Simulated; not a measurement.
# RaSi2 (AlB2 type): the equilibrium volume, part 2 of 4

Aim: the volume at which the pressure of RaSi2 (AlB2 type) vanishes. The cell was built by placing the elements on the sites of a structure type; the runs don't test whether it is the stable form.

DFT PBE, scalar-relativistic, plane waves, PAW. The steps go on from the part before.

## 4. Volume 34.001 Å³/atom, shape and atoms relaxed (PBE, 4×4×4 mesh)

The input, input.yaml:

```yaml
crystal:
  lattice:
    - [4.632251719, 0.0, 0.0]
    - [-2.3161258595, 4.0116476653, 0.0]
    - [0.0, 0.0, 5.4890897556]
  atoms:
    - { symbol: Ra, position: [0.0, 0.0, 0.0] }
    - { symbol: Si, position: [0.3333333333, 0.6666666667, 0.5] }
    - { symbol: Si, position: [0.6666666667, 0.3333333333, 0.5] }
basis:
  ecutwfc: 600
  ecutrho_ratio: 5
kpoints:
  mp_grid: { grid: [4, 4, 4] }
hamiltonian:
  xc: pbe
scf:
  occupations: { method: gaussian, width: 0.05 }
output:
  forces: true
  stress: true
  eigenvalues: true
relax:
  f_tol: 0.04
  max_steps: 40
  cell: { stress_tol: 0.4, fix: [volume] }
```

Command:

```sh
$ dft run input.yaml --threads 2 --pin off --max-ram 3072MiB --backend cpu --events-out ev --progress --plain --runs-dir out
```

Log:

```text
Warning: RAYON_NUM_THREADS=2 ignored (pool sized by the plan → 2); use --threads N
Engine: dft, x86_64-unknown-linux-gnu
Pseudopotentials: kind: paw
Pseudopotential: Ra, paw, valence charge 20, recommended cutoff 540 eV (normal), Ra.paw
Pseudopotential: Si, paw, valence charge 4, recommended cutoff 420 eV (normal), Si.paw
Functional definition: PBE
  parameter kappa = 0.804
  parameter beta = 0.06672455060314922
  exchange = pbe_x(kappa = kappa, mu = beta*pi^2/3)
  correlation = pbe_c(beta = beta)
Crystal: 3 atoms, lattice volume = 102.004 Å³
Basis set: ecut = 600 eV, 3393 PW (Γ), exchange–correlation on 90×90×100 points (8 copies of the dense FFT grid, shifted against one another)
Bands: 18, of which v1, the nominal top of the filled ones, is band 14 counted from 1 (13 counted from 0)
Symmetry: 24 space group operations
Space group: P6/mmm (ITA 191), of the structure as read, at distance tolerance 4.7e-5 Å
k-points: 12 of 64
Non-local potential: Ra, projectors of the file, l = 0: 3, l = 1: 3, l = 2: 3, l = 3: 3
Non-local potential: Si, projectors of the file, l = 0: 2, l = 1: 2, l = 2: 2
PAW form: soft (Blöchl's): semilocal exchange-correlation on the pseudo side does not see the compensation charge
PAW one-centre angular grid: Ra, 590 points (default); XC on 64 Gauss nodes
PAW one-centre angular grid: Si, 110 points (default); XC on 64 Gauss nodes
Initial density: superposition of atomic densities (chi_scale 0.1, normalization cell, long waves kept (reshape's long-wave potential 0.00 eV rms))
Initial wavefunctions: pseudopotential atomic-orbital guess
Functional: x = pbe(κ = 0.804, μ = 0.2195149727645171), c = pbe(β = 0.06672455060314922)
SCF iter   1: F=—  HF=-16630.113684 eV  |F-HF|=—  |Δ(HF+E_count)|=         —  Δρ=1.67e-2  dr2=4.09e-1  ethr=3.10e-3  ⟨swp⟩=6.9  Hψ=1259  notcnv=0
preconditioner: auto → Resta (q_TF=auto, 2.199 Å⁻¹)  ε∞=3.7  [insulator: Δε(μ)=0.072 eV  Ē_g=9.026 eV  σ=0.050 eV  W_gap=0.66  n_scr=20 (ndim 8)  ℏωp=14.7 eV  f_vac=0.000  D(μ)=2.66/eV (n_scr^D=20)  ε∞_Penn≈3.7]
SCF iter   2: F=—  HF=-16630.043055 eV  |F-HF|=—  |Δ(HF+E_count)|=   7.06e-2  Δρ=9.25e-3  dr2=1.02e-1  ethr=1.46e-3  ⟨swp⟩=2.8  Hψ=375  notcnv=0
SCF iter   3: F=—  HF=-16630.031734 eV  |F-HF|=—  |Δ(HF+E_count)|=   1.13e-2  Δρ=1.84e-3  dr2=4.83e-3  ethr=3.65e-4  ⟨swp⟩=3.1  Hψ=393  notcnv=0
SCF iter   4: F=—  HF=-16630.033237 eV  |F-HF|=—  |Δ(HF+E_count)|=   1.50e-3  Δρ=3.23e-4  dr2=1.55e-4  ethr=1.73e-5  ⟨swp⟩=2.6  Hψ=323  notcnv=0
SCF iter   5: F=—  HF=-16630.033355 eV  |F-HF|=—  |Δ(HF+E_count)|=   1.18e-4  Δρ=5.32e-5  dr2=2.91e-6  ethr=5.52e-7  ⟨swp⟩=2.2  Hψ=311  notcnv=0
SCF iter   6: F=—  HF=-16630.033382 eV  |F-HF|=—  |Δ(HF+E_count)|=   2.67e-5  Δρ=1.00e-5  dr2=1.34e-7  ethr=1.04e-8  ⟨swp⟩=2.0  Hψ=321  notcnv=0
SCF iter   7: F=-16630.033382 eV  HF=-16630.033382 eV  |F-HF|=7.31e-10  |Δ(HF+E_count)|=   2.80e-8  Δρ=1.76e-6  dr2=2.50e-9  ethr=3.57e-10  ⟨swp⟩=7.0  Hψ=1165  notcnv=0
SCF 1 converged in 7 iterations: F = -16630.033382 eV  dr2 = 2.50e-9
relax step   1: F+E_penalty+E_count = -16630.03338203 eV  Δ(F+E_penalty+E_count) = +0.000e0 eV  max|allowed force component| = 3.084e-16 eV/Å  Δτ_max = 0.0000 Å  P = -6.107 GPa  Ω = 102.004 Å³  fix = [volume]  reactions: volume -6.107 GPa  (7 SCF iters, dr2 threshold 1.00e-7 eV, accepted)
[... 10 lines left out ...]
relax step   2: F+E_penalty+E_count = -16630.03546330 eV  Δ(F+E_penalty+E_count) = -2.081e-3 eV  max|allowed force component| = 2.467e-17 eV/Å  Δτ_max = 0.0000 Å  P = -6.235 GPa  Ω = 102.004 Å³  energy of the carried Pulay correction = -6.889e-7 eV  fix = [volume]  reactions: volume -6.235 GPa  (4 SCF iters, dr2 threshold 3.00e-7 eV, accepted)
[... 7 lines left out ...]
relax step   3: F+E_penalty+E_count = -16630.03546414 eV  Δ(F+E_penalty+E_count) = -8.328e-7 eV  max|allowed force component| = 6.168e-17 eV/Å  Δτ_max = 0.0000 Å  P = -6.236 GPa  Ω = 102.004 Å³  fix = [volume]  reactions: volume -6.236 GPa  stress off target by 2.70e-1 GPa on what of the cell is left free  SCF on the basis re-selected at this cell (its energy is not comparable with the rows above)  (3 SCF iters)
basis re-selected at this cell: Δ(F+E_penalty+E_count) = -8.328e-7 eV, ΔP = -0.000 GPa vs the last step (what re-selecting the basis moved, of the pressure what is left beyond the Pulay correction that the steps carried, after the strain that the cell walked since its last selection, with what the two solves' SCF thresholds leave and, on support functions, any second-order correction that the steps lacked; it is no measure of the basis error at this ecutwfc). This SCF's stress stands 2.70e-1 GPa from its target on what of the cell is left free (relax.cell.stress_tol is 4.00e-1 GPa) and its largest allowed force component is 6.17e-17 eV/Å (relax.f_tol is 4.00e-2 eV/Å): within both
SCF converged after 3 iterations
Free energy (F): -16630.035464 eV
Harris-Foulkes:  -16630.035464 eV  (|F-HF|=1.31e-9)
Internal energy: -16630.030172 eV  (E = F + TS)
E sigma→0 (E₀):  -16630.032818 eV
Entropy (-TS):   -0.005293 eV (-1.764 meV/atom)
Fermi energy:    7.155932 eV
--- Per-component energies (eV) ---
  E_band       = -606.336529
  E_kinetic    = 396.152096
  E_local      = -3448.158855  (includes V_loc(G=0)·N_el)
  E_nonlocal   = 535.468826
  E_hartree    = 1309.558410
  E_xc         = -705.065918
  E_vxc        = -283.294786  (∫ρ·V_xc dr)
  E_paw        = -12452.518734  (= ΣΔE_a)
  E_vpaw       = -425.620733  (= ΣTr[D̂ρ^β])
  E_aug_tail   = 0.000229  (compensation charges beyond the density's cutoff)
  E_ewald      = -2265.466225
  E_smearing   = -0.005293  (= −TS)
  E_closure    = -0.000000  (closes the sum)
  Σ components = -16630.035464   (vs F -16630.035464, Δ=0.00e0)
--- Forces (eV/Å), atoms counted from 1 ---
  atom   1  Ra     0.00000000     0.00000000     0.00000000
  atom   2  Si     0.00000000    -0.00000000    -0.00000000
  atom   3  Si     0.00000000     0.00000000     0.00000000
  max |Σ_I F_I| component: 7.40e-17 eV/Å
--- Stress (GPa, compression-positive) ---
       -6.370454       0.000000       0.000000
        0.000000      -6.370454       0.000000
        0.000000       0.000000      -5.965846
  P = ⅓ Tr σ = -6.2356 GPa (-62.356 kbar)
--- Band table (eV; the first three rows and the last of 12) ---
  k-point 0: bands = ["-56.8755", "-56.8755", "-56.8642", "-56.8642", "-56.8640", "-22.8211", "-4.5667", "-4.3956", "-4.3956", "-2.1093", "4.9225", "5.6252", "5.6291", "5.6291", "6.8728", "9.1535", "9.1535", "10.5516"]
  k-point 1: bands = ["-56.8755", "-56.8755", "-56.8642", "-56.8642", "-56.8640", "-22.8207", "-4.7162", "-4.3920", "-4.3920", "-1.7846", "4.4747", "4.9749", "5.6954", "5.6954", "8.2177", "8.7007", "8.7007", "10.0022"]
  k-point 2: bands = ["-56.8755", "-56.8755", "-56.8642", "-56.8642", "-56.8640", "-22.8202", "-4.8433", "-4.3885", "-4.3885", "-1.4561", "3.7753", "5.0305", "5.7676", "5.7676", "8.3891", "8.3891", "9.4476", "9.6043"]
  k-point 11: bands = ["-56.8754", "-56.8754", "-56.8642", "-56.8642", "-56.8639", "-22.8034", "-4.7707", "-4.5900", "-4.5714", "-0.6573", "0.9068", "4.4048", "5.8125", "6.7708", "8.7036", "10.0283", "10.1394", "11.0259"]
--- Relaxed structure (2 steps of the walk, 2 accepted, 1 SCFs on fresh bases) ---
  F+E_penalty+E_count = -16630.03546414 eV   max|allowed force component| = 6.168e-17 eV/Å   (the final SCF, on the basis selected at the relaxed cell)
  cell:  # Å, volume = 102.0035 Å³
    - [4.6174297171681316, 0.0, 0.0]
    - [-2.3087148585840658, 3.998811435256797, 0.0]
    - [0.0, 0.0, 5.524386396931576]
  atoms:
    - { symbol: Ra, position: [-9.668025096131634e-35, -6.401126935207243e-35, 0.0] }
    - { symbol: Si, position: [0.3333333333333333, 0.6666666666666666, 0.5000000000000001] }
    - { symbol: Si, position: [0.6666666666666666, 0.3333333333333333, 0.5000000000000001] }
```

Wall time 5.6 s (2 threads of Intel Xeon Platinum 8259CL at 2.50GHz (Skylake/Cascade Lake), shared host); peak memory 0.64 GiB.

The steps of the relaxation:

```tsv
step	energy from step 1 (meV/atom)	largest force component (eV/Å)	pressure (GPa)	volume (Å³/atom)
1	0.0	0.000	-6.11	34.001
2	-0.7	0.000	-6.24	34.001
3	-0.7	0.000	-6.24	34.001
```

Step 1 is the start. Step 3 repeats the geometry before it on a plane-wave basis chosen anew for the final cell, which leaves the energy as it was.

Read off: volume 34.001 Å³/atom, pressure -6.24 GPa, a metal on this mesh.

## 5. Volume 32.301 Å³/atom, shape and atoms relaxed (PBE, 4×4×4 mesh)

Changes to input.yaml since step 4:

```diff
@@ -2,5 +2,5 @@
   lattice:
-    - [4.632251719, 0.0, 0.0]
-    - [-2.3161258595, 4.0116476653, 0.0]
-    - [0.0, 0.0, 5.4890897556]
+    - [4.5391530746, 0.0, 0.0]
+    - [-2.2695765373, 3.9310218743, 0.0]
+    - [0.0, 0.0, 5.430734637]
   atoms:
```

Command:

```sh
$ dft run input.yaml --threads 2 --pin off --max-ram 3072MiB --backend cpu --events-out ev --progress --plain --runs-dir out
```

Log:

```text
Warning: RAYON_NUM_THREADS=2 ignored (pool sized by the plan → 2); use --threads N
[... 9 set-up lines as earlier in the session ...]
Crystal: 3 atoms, lattice volume = 96.903 Å³
Basis set: ecut = 600 eV, 3207 PW (Γ), exchange–correlation on 90×90×100 points (8 copies of the dense FFT grid, shifted against one another)
Bands: 18, of which v1, the nominal top of the filled ones, is band 14 counted from 1 (13 counted from 0)
[... 1 set-up line as earlier in the session ...]
Space group: P6/mmm (ITA 191), of the structure as read, at distance tolerance 4.6e-5 Å
k-points: 12 of 64
[... 8 set-up lines as earlier in the session ...]
SCF iter   1: F=—  HF=-16630.323634 eV  |F-HF|=—  |Δ(HF+E_count)|=         —  Δρ=1.77e-2  dr2=4.51e-1  ethr=3.10e-3  ⟨swp⟩=7.1  Hψ=1242  notcnv=0
preconditioner: auto → Resta (q_TF=auto, 2.218 Å⁻¹)  ε∞=3.7  [insulator: Δε(μ)=0.215 eV  Ē_g=9.122 eV  σ=0.050 eV  W_gap=0.92  n_scr=20 (ndim 8)  ℏωp=15.1 eV  f_vac=0.000  D(μ)=1.70/eV (n_scr^D=8)  ε∞_Penn≈3.7]
SCF iter   2: F=—  HF=-16630.241142 eV  |F-HF|=—  |Δ(HF+E_count)|=   8.25e-2  Δρ=1.01e-2  dr2=1.20e-1  ethr=1.61e-3  ⟨swp⟩=2.8  Hψ=377  notcnv=0
SCF iter   3: F=—  HF=-16630.225392 eV  |F-HF|=—  |Δ(HF+E_count)|=   1.58e-2  Δρ=1.76e-3  dr2=4.75e-3  ethr=4.27e-4  ⟨swp⟩=3.8  Hψ=392  notcnv=0
SCF iter   4: F=—  HF=-16630.226471 eV  |F-HF|=—  |Δ(HF+E_count)|=   1.08e-3  Δρ=2.87e-4  dr2=1.15e-4  ethr=1.70e-5  ⟨swp⟩=2.4  Hψ=303  notcnv=0
SCF iter   5: F=—  HF=-16630.226571 eV  |F-HF|=—  |Δ(HF+E_count)|=   1.00e-4  Δρ=5.92e-5  dr2=3.84e-6  ethr=4.11e-7  ⟨swp⟩=2.2  Hψ=309  notcnv=0
SCF iter   6: F=—  HF=-16630.226609 eV  |F-HF|=—  |Δ(HF+E_count)|=   3.72e-5  Δρ=1.01e-5  dr2=9.75e-8  ethr=3.57e-10  ⟨swp⟩=6.3  Hψ=1323  notcnv=0
SCF iter   7: F=-16630.226609 eV  HF=-16630.226609 eV  |F-HF|=1.20e-9  |Δ(HF+E_count)|=   5.49e-8  Δρ=2.03e-6  dr2=3.52e-9  ethr=3.48e-10  ⟨swp⟩=3.0  Hψ=850  notcnv=0
SCF 1 converged in 7 iterations: F = -16630.226609 eV  dr2 = 3.52e-9
relax step   1: F+E_penalty+E_count = -16630.22660873 eV  Δ(F+E_penalty+E_count) = +0.000e0 eV  max|allowed force component| = 3.022e-16 eV/Å  Δτ_max = 0.0000 Å  P = -5.692 GPa  Ω = 96.903 Å³  fix = [volume]  reactions: volume -5.692 GPa  (7 SCF iters, dr2 threshold 1.00e-7 eV, accepted)
[... 10 lines left out ...]
relax step   2: F+E_penalty+E_count = -16630.23337048 eV  Δ(F+E_penalty+E_count) = -6.762e-3 eV  max|allowed force component| = 7.340e-16 eV/Å  Δτ_max = 0.0000 Å  P = -5.801 GPa  Ω = 96.903 Å³  energy of the carried Pulay correction = -1.014e-6 eV  fix = [volume]  reactions: volume -5.801 GPa  (4 SCF iters, dr2 threshold 3.00e-7 eV, accepted)
[... 7 lines left out ...]
relax step   3: F+E_penalty+E_count = -16630.23337044 eV  Δ(F+E_penalty+E_count) = +3.599e-8 eV  max|allowed force component| = 7.895e-16 eV/Å  Δτ_max = 0.0000 Å  P = -5.801 GPa  Ω = 96.903 Å³  fix = [volume]  reactions: volume -5.801 GPa  stress off target by 2.73e-1 GPa on what of the cell is left free  SCF on the basis re-selected at this cell (its energy is not comparable with the rows above)  (3 SCF iters)
basis re-selected at this cell: Δ(F+E_penalty+E_count) = +3.599e-8 eV, ΔP = -0.000 GPa vs the last step (what re-selecting the basis moved, of the pressure what is left beyond the Pulay correction that the steps carried, after the strain that the cell walked since its last selection, with what the two solves' SCF thresholds leave and, on support functions, any second-order correction that the steps lacked; it is no measure of the basis error at this ecutwfc). This SCF's stress stands 2.73e-1 GPa from its target on what of the cell is left free (relax.cell.stress_tol is 4.00e-1 GPa) and its largest allowed force component is 7.89e-16 eV/Å (relax.f_tol is 4.00e-2 eV/Å): within both
SCF converged after 3 iterations
Free energy (F): -16630.233370 eV
Harris-Foulkes:  -16630.233370 eV  (|F-HF|=1.26e-8)
Internal energy: -16630.231159 eV  (E = F + TS)
E sigma→0 (E₀):  -16630.232265 eV
Entropy (-TS):   -0.002211 eV (-0.737 meV/atom)
Fermi energy:    7.683595 eV
--- Per-component energies (eV) ---
  E_band       = -590.701946
  E_kinetic    = 397.869104
  E_local      = -3390.259916  (includes V_loc(G=0)·N_el)
  E_nonlocal   = 535.438615
  E_hartree    = 1288.226678
  E_xc         = -705.816502
  E_vxc        = -284.358243  (∫ρ·V_xc dr)
  E_paw        = -12452.747965  (= ΣΔE_a)
  E_vpaw       = -425.844948  (= ΣTr[D̂ρ^β])
  E_aug_tail   = 0.000229  (compensation charges beyond the density's cutoff)
  E_ewald      = -2302.941403
  E_smearing   = -0.002211  (= −TS)
  E_closure    = 0.000000  (closes the sum)
  Σ components = -16630.233370   (vs F -16630.233370, Δ=0.00e0)
--- Forces (eV/Å), atoms counted from 1 ---
  atom   1  Ra     0.00000000    -0.00000000     0.00000000
  atom   2  Si     0.00000000     0.00000000     0.00000000
  atom   3  Si    -0.00000000    -0.00000000     0.00000000
  max |Σ_I F_I| component: 1.11e-16 eV/Å
--- Stress (GPa, compression-positive) ---
       -5.937131       0.000000      -0.000000
       -0.000000      -5.937131      -0.000000
       -0.000000      -0.000000      -5.528218
  P = ⅓ Tr σ = -5.8008 GPa (-58.008 kbar)
--- Band table (eV; the first three rows and the last of 12) ---
  k-point 0: bands = ["-56.2265", "-56.2265", "-56.2155", "-56.2153", "-56.2153", "-22.1857", "-3.9811", "-3.7324", "-3.7324", "-1.8750", "5.7977", "6.0607", "6.0649", "6.0649", "7.3158", "9.6959", "9.6959", "11.3163"]
  k-point 1: bands = ["-56.2265", "-56.2265", "-56.2155", "-56.2153", "-56.2153", "-22.1852", "-4.1817", "-3.7284", "-3.7284", "-1.4773", "4.8845", "5.8569", "6.1278", "6.1278", "8.6410", "9.2481", "9.2481", "10.7184"]
  k-point 2: bands = ["-56.2265", "-56.2265", "-56.2155", "-56.2153", "-56.2153", "-22.1848", "-4.3422", "-3.7245", "-3.7245", "-1.0877", "4.1536", "5.9204", "6.1959", "6.1959", "8.9356", "8.9356", "9.8445", "10.2949"]
  k-point 11: bands = ["-56.2265", "-56.2264", "-56.2154", "-56.2153", "-56.2153", "-22.1614", "-4.2008", "-3.9774", "-3.9761", "-0.3237", "1.3146", "4.7494", "6.3148", "7.3039", "9.4489", "10.6416", "10.7261", "11.5453"]
--- Relaxed structure (2 steps of the walk, 2 accepted, 1 SCFs on fresh bases) ---
  F+E_penalty+E_count = -16630.23337044 eV   max|allowed force component| = 7.895e-16 eV/Å   (the final SCF, on the basis selected at the relaxed cell)
  cell:  # Å, volume = 96.9034 Å³
    - [4.510526001382364, 0.0, 3.1721309466768636e-35]
    - [-2.255263000691182, 3.9062301016273717, 1.1610805106145128e-35]
    - [3.7952016867529065e-35, 3.7952016867529065e-35, 5.4998881629121215]
  atoms:
    - { symbol: Ra, position: [-7.037698967789431e-35, -6.532414915608768e-35, -3.743372100264801e-35] }
    - { symbol: Si, position: [0.33333333333333337, 0.6666666666666667, 0.5] }
    - { symbol: Si, position: [0.6666666666666667, 0.33333333333333337, 0.5] }
```

Run time: 6.4 s. Hardware: 2 threads of Intel Xeon Platinum 8259CL at 2.50GHz (Skylake/Cascade Lake), shared host; peak memory 0.63 GiB.

Relaxation path:

```tsv
step	energy from step 1 (meV/atom)	largest force component (eV/Å)	pressure (GPa)	volume (Å³/atom)
1	0.0	0.000	-5.69	32.301
2	-2.3	0.000	-5.80	32.301
3	-2.3	0.000	-5.80	32.301
```

Step 1 is the start. Step 3 repeats the geometry before it on a plane-wave basis chosen anew for the final cell, which leaves the energy as it was.

Result: volume 32.301 Å³/atom, pressure -5.80 GPa, metallic.

[end of part 2 of 4]
